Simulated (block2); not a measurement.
# SnSe (SMILES [Se][Sn]) at DMRG/ANO-RCC-MB, part 2 of 2

block2 0.5.4.

### 3 The distorted shape: the energy at DMRG/ANO-RCC-MB

Input file integrals.py:

```python
from pyscf import ao2mo, cc, dft, gto, mcscf, mp, scf
from pyscf.tools import fcidump

geom = """
Se     0.000000     0.000000    -0.342290
Sn     0.000000     0.000000     2.331810
"""
mol = gto.M(
    atom=geom,
    basis="ano-rcc-mb",
    verbose=3,
)
print("nao: %d" % (mol.nao))
mf = scf.RHF(mol)
mf.conv_tol = 1e-10
mf.max_cycle = 200
mf.kernel()
if not mf.converged:
    mf = mf.newton().run(mf.mo_coeff, mf.mo_occ)
print(f"SCF energy: {mf.e_tot:.10f}")
# single-reference ladder for comparison
ref = mf
pt = mp.MP2(ref, frozen=27).run()
mycc = cc.CCSD(ref, frozen=27)
mycc.max_cycle = 150
mycc.kernel()
print("MP2 total energy: %.10f" % (pt.e_tot))
if mycc.converged:
    print(f"E(CCSD): {mycc.e_tot:.10f}")
    print("CCSD(T) total energy: %.10f" % (mycc.e_tot + mycc.ccsd_t()))
    print("T1 diagnostic: %.4f" % (mycc.get_t1_diagnostic()))
# a few density functionals on the same geometry and basis
ks = dft.RKS(mol, xc="bhandhlyp").set(conv_tol=1e-9, verbose=3).run()
if ks.converged:
    print("E(BHLYP): %.8f" % (ks.e_tot))
ks = dft.RKS(mol, xc="pbe").set(conv_tol=1e-9, verbose=3).run()
if ks.converged:
    print("E(PBE): %.8f" % (ks.e_tot))
ks = dft.RKS(mol, xc="lda,vwn5").set(conv_tol=1e-9, verbose=3).run()
if ks.converged:
    print("E(SVWN5): %.8f" % (ks.e_tot))
ks = dft.RKS(mol, xc="blyp").set(conv_tol=1e-9, verbose=3).run()
if ks.converged:
    print("E(BLYP): %.8f" % (ks.e_tot))
# natural orbitals of MP2 give a compact matrix product state
occ_no, mo = mcscf.addons.make_natural_orbitals(mp.MP2(mf, frozen=27).run())
mf.mo_coeff = mo
# FCIDUMP for the DMRG program
cas = mcscf.CASCI(mf, 18, 30)
h1, ecore = cas.get_h1eff()
fcidump.from_integrals("FCIDUMP", h1, cas.get_h2eff(), 18, 30, nuc=ecore, ms=0)
# exact diagonalisation in the same space
ci = mcscf.CASCI(mf, 18, (15, 15))
ci.fix_spin_(ss=0)
ci.fcisolver.conv_tol = 1e-10
ci.fcisolver.max_cycle = 200
ci.kernel()
print("exact diagonalisation: %.10f" % (ci.e_tot))
```

Input file block.conf:

```
sym c1
orbitals FCIDUMP
nelec 30
spin 0
irrep 1
occ 2 2 2 2 2 2 2 2 2 2 2 2 2 2 2 0 0 0
cbias 0.2
schedule
0 50 1E-09 1E-04
3 100 1E-09 1E-04
7 200 1E-09 1E-05
10 200 1E-10 0.0
end
maxiter 16
sweep_tol 1E-07
gaopt default
mem 2g
num_thrds 1
prefix ./tmp
outputlevel 1
onepdm
```

Command:

```
$ python integrals.py && block2main block.conf
```

What it wrote:

```text
$ python integrals.py
nao: 45
converged SCF energy = -8231.80320854465
SCF energy: -8231.8032085446
E(RMP2) = -8231.87143325565  E_corr = -0.0682247110067149
E(SCS-RMP2) = -8231.87053401657  E_corr = -0.0673254719235636
E(CCSD) = -8231.877346890797  E_corr = -0.0741383461503677
MP2 total energy: -8231.8714332557
E(CCSD): -8231.8773468908
CCSD(T) correction = -0.011704556183074
CCSD(T) total energy: -8231.8890514470
T1 diagnostic: 0.0348
converged SCF energy = -8236.33059507741
E(BHLYP): -8236.33059508
converged SCF energy = -8235.64403706815
E(PBE): -8235.64403707
converged SCF energy = -8226.78928770697
E(SVWN5): -8226.78928771
converged SCF energy = -8236.68677545505
E(BLYP): -8236.68677546
E(RMP2) = -8231.87143325565  E_corr = -0.0682247110067149
E(SCS-RMP2) = -8231.87053401657  E_corr = -0.0673254719235636
CASCI E = -8231.89048967250  E(CI) = -245.736729756058  S^2 = 0.0000000
exact diagonalisation: -8231.8904896725

$ block2main block.conf

********************************** INPUT START **********************************
sym                                                             c1
orbitals                                                   FCIDUMP
nelec                                                           30
spin                                                             0
irrep                                                            1
occ                            2 2 2 2 2 2 2 2 2 2 2 2 2 2 2 0 0 0
cbias                                                          0.2
maxiter                                                         16
sweep_tol                                                    1E-07
gaopt                                                      default
mem                                                             2g
num_thrds                                                        1
prefix                                                       ./tmp
outputlevel                                                      1
onepdm
schedule                  Sweep   0-   2 : Mmps =    50 Noise =    0.0001 DavTol =     1e-09
                          Sweep   3-   6 : Mmps =   100 Noise =    0.0001 DavTol =     1e-09
                          Sweep   7-   9 : Mmps =   200 Noise =     1e-05 DavTol =     1e-09
                          Sweep  10-  15 : Mmps =   200 Noise =         0 DavTol =     1e-10
********************************** INPUT END   **********************************

SPIN ADAPTED - REAL DOMAIN - DOUBLE PREC
qc mpo type =  QCTypes.Conventional
 UseMainStack = 0 MinDiskUsage = 1 MinMemUsage = 0 IBuf = 0 OBuf = 0
 FPCompression: prec = 1.00e-16 chunk = 1024
 IMain = 0 B / 134 MB DMain = 0 B / 687 MB ISeco = 0 B / 57.2 MB DSeco = 0 B / 1.01 GB
 OpenMP = 1 TBB = 0 BLIS = 0 MKL = NONE  SeqType = Tasked AlignType = None MKLIntLen = 4
 THREADING = 2 layers : Global | Operator BatchedGEMM
 NUMBER : Global = 1 Operator = 1 Quanta = 0 MKL = 1
 COMPLEX = 1 SINGLE-PREC = 1 KSYMM = 0
using gaopt reorder =  [ 8  9  7  6  5 11 15 16 17 12 14 10 13  4  0  2  3  1]
read integral finished 3.6276385580422357
integral sym error =            0
MinMPOMemUsage =  False
MPS =  CCRRRRRRRRRRRRRRRR 0 2 < N=30 S=0 PG=0 >
GS INIT MPS BOND DIMS =       1     3    10    35    56    55    57    57    55    55    54    55    53    55    53    35    10     3     1
pre-mpo memory usage =  160 MB
build mpo start ...
build mpo finished ... Tread = 0.000 Twrite = 0.000 T = 0.034
simpl mpo start ...
simpl mpo finished ... Tread = 0.000 Twrite = 0.000 T = 0.130
GS MPO BOND DIMS =      23    30    41    56    75    98   125   156   191   156   125    98    75    56    41    30    23     1
build 1pdm mpo 3.833013254101388
build identity mpo 3.8348409340251237
memory usage =  204 MB
para mpo finished 3.835638301097788
env init finished 4.078877807012759

Sweep =    0 | Direction =  forward | Bond dimension =   50 | Noise =  1.00e-04 | Dav threshold =  1.00e-09
Time elapsed =      1.393 | E =   -8231.8810594691 | DW = 5.11034e-07

Sweep =    1 | Direction = backward | Bond dimension =   50 | Noise =  1.00e-04 | Dav threshold =  1.00e-09
Time elapsed =      2.408 | E =   -8231.8900761808 | DE = -9.02e-03 | DW = 7.07998e-06

Sweep =    2 | Direction =  forward | Bond dimension =   50 | Noise =  1.00e-04 | Dav threshold =  1.00e-09
Time elapsed =      3.277 | E =   -8231.8904279911 | DE = -3.52e-04 | DW = 2.98745e-05

Sweep =    3 | Direction = backward | Bond dimension =  100 | Noise =  1.00e-04 | Dav threshold =  1.00e-09
Time elapsed =      4.915 | E =   -8231.8904858069 | DE = -5.78e-05 | DW = 5.00865e-07

Sweep =    4 | Direction =  forward | Bond dimension =  100 | Noise =  1.00e-04 | Dav threshold =  1.00e-09
Time elapsed =      7.084 | E =   -8231.8904874182 | DE = -1.61e-06 | DW = 2.58508e-06

Sweep =    5 | Direction = backward | Bond dimension =  100 | Noise =  1.00e-04 | Dav threshold =  1.00e-09
Time elapsed =      9.250 | E =   -8231.8904885389 | DE = -1.12e-06 | DW = 7.08083e-07

Sweep =    6 | Direction =  forward | Bond dimension =  100 | Noise =  1.00e-04 | Dav threshold =  1.00e-09
Time elapsed =     11.266 | E =   -8231.8904885402 | DE = -1.24e-09 | DW = 2.44363e-06

Sweep =    7 | Direction = backward | Bond dimension =  200 | Noise =  1.00e-05 | Dav threshold =  1.00e-09
Time elapsed =     16.618 | E =   -8231.8904896459 | DE = -1.11e-06 | DW = 2.61702e-09

Sweep =    8 | Direction =  forward | Bond dimension =  200 | Noise =  1.00e-05 | Dav threshold =  1.00e-09
Time elapsed =     22.735 | E =   -8231.8904896585 | DE = -1.26e-08 | DW = 2.27188e-08

Sweep =    9 | Direction = backward | Bond dimension =  200 | Noise =  1.00e-05 | Dav threshold =  1.00e-09
Time elapsed =     29.151 | E =   -8231.8904896650 | DE = -6.51e-09 | DW = 3.24794e-09

Sweep =   10 | Direction =  forward | Bond dimension =  200 | Noise =  0.00e+00 | Dav threshold =  1.00e-10
Time elapsed =     35.916 | E =   -8231.8904896711 | DE = -6.18e-09 | DW = 1.69244e-10

Final canonical form =  LLLLLLLLLLLLLLLLLC 16
DMRG Energy = -8231.890489671148316
npdm string = ['(C+D)0']

Build NPDM MPO | Nsites =    18 | Nmaxops =  2 | SymbolFree = T | Cutoff = 0.00e+00
 Site =     0 /    18 .. L =        4 R =        1 M =            0 Tmid = 0.000 T = 0.000
 Site =     1 /    18 .. L =        4 R =       35 M =           35 Tmid = 0.000 T = 0.000
 Site =     2 /    18 .. L =        4 R =       33 M =           33 Tmid = 0.000 T = 0.000
 Site =     3 /    18 .. L =        4 R =       31 M =           31 Tmid = 0.000 T = 0.000
 Site =     4 /    18 .. L =        4 R =       29 M =           29 Tmid = 0.000 T = 0.000
 Site =     5 /    18 .. L =        4 R =       27 M =           27 Tmid = 0.000 T = 0.000
 Site =     6 /    18 .. L =        4 R =       25 M =           25 Tmid = 0.000 T = 0.000
 Site =     7 /    18 .. L =        4 R =       23 M =           23 Tmid = 0.000 T = 0.000
 Site =     8 /    18 .. L =        4 R =       21 M =           21 Tmid = 0.000 T = 0.000
 Site =     9 /    18 .. L =        4 R =       19 M =           19 Tmid = 0.000 T = 0.000
 Site =    10 /    18 .. L =        4 R =       17 M =           17 Tmid = 0.000 T = 0.000
 Site =    11 /    18 .. L =        4 R =       15 M =           15 Tmid = 0.000 T = 0.000
 Site =    12 /    18 .. L =        4 R =       13 M =           13 Tmid = 0.000 T = 0.000
 Site =    13 /    18 .. L =        4 R =       11 M =           11 Tmid = 0.000 T = 0.000
 Site =    14 /    18 .. L =        4 R =        9 M =            9 Tmid = 0.000 T = 0.000
 Site =    15 /    18 .. L =        4 R =        7 M =            7 Tmid = 0.000 T = 0.000
 Site =    16 /    18 .. L =        4 R =        5 M =            5 Tmid = 0.000 T = 0.000
 Site =    17 /    18 .. L =        1 R =        4 M =            4 Tmid = 0.000 T = 0.000
Ttotal =      0.000

Expectation | Direction = backward | BRA bond dimension =  200 | KET bond dimension =  200
Time elapsed =      0.379
NPDM Sorting | Nsites =    18 | Nmaxops =  2 | DotSite = 2 | SymbolFree = T | Compressed = T | LowMem = F | Mem = 2.53 KB
Ttotal =      0.000

DMRG OCC =   2.000 2.000 2.000 2.000 2.000 2.000 2.000 2.000 2.000 2.000 1.998 1.926 1.932 1.879 1.879 0.158 0.158 0.073
```

Run time: 3 min. Hardware: 1 thread of Arm Neoverse V1, shared host; peak memory 0.33 GiB.

### 4 Results

This closing draws on all 2 parts.

At DMRG/ANO-RCC-MB, 27 core orbitals frozen:

```
                                                           quantity           value
                               run 1, DMRG/ANO-RCC-MB: total energy  -8231.89073 Eh
             run 1, DMRG/ANO-RCC-MB: T1 diagnostic of the CCSD step           0.019
                                      distorted shape: total energy  -8231.89049 Eh
                    distorted shape: T1 diagnostic of the CCSD step           0.035
energy change with the Se1–Sn2 bond stretched from 2.325 to 2.674 Å        0.007 eV
```

**Reading.** With the Se1–Sn2 bond stretched from 2.325 to 2.674 Å the energy rises by 0.01 eV (0.2 kcal/mol). The first shape isn't relaxed at this level, so the change isn't measured from a minimum. The minimal basis adds a large error of its own. The basis (run 1, DMRG/ANO-RCC-MB) was made for a relativistic Hamiltonian, but the run is non-relativistic. The T1 diagnostic (distorted shape) of 0.035 is above the customary mark for such species, so a single reference may not serve. The basis (distorted shape) was made for a relativistic Hamiltonian, but the run is non-relativistic.
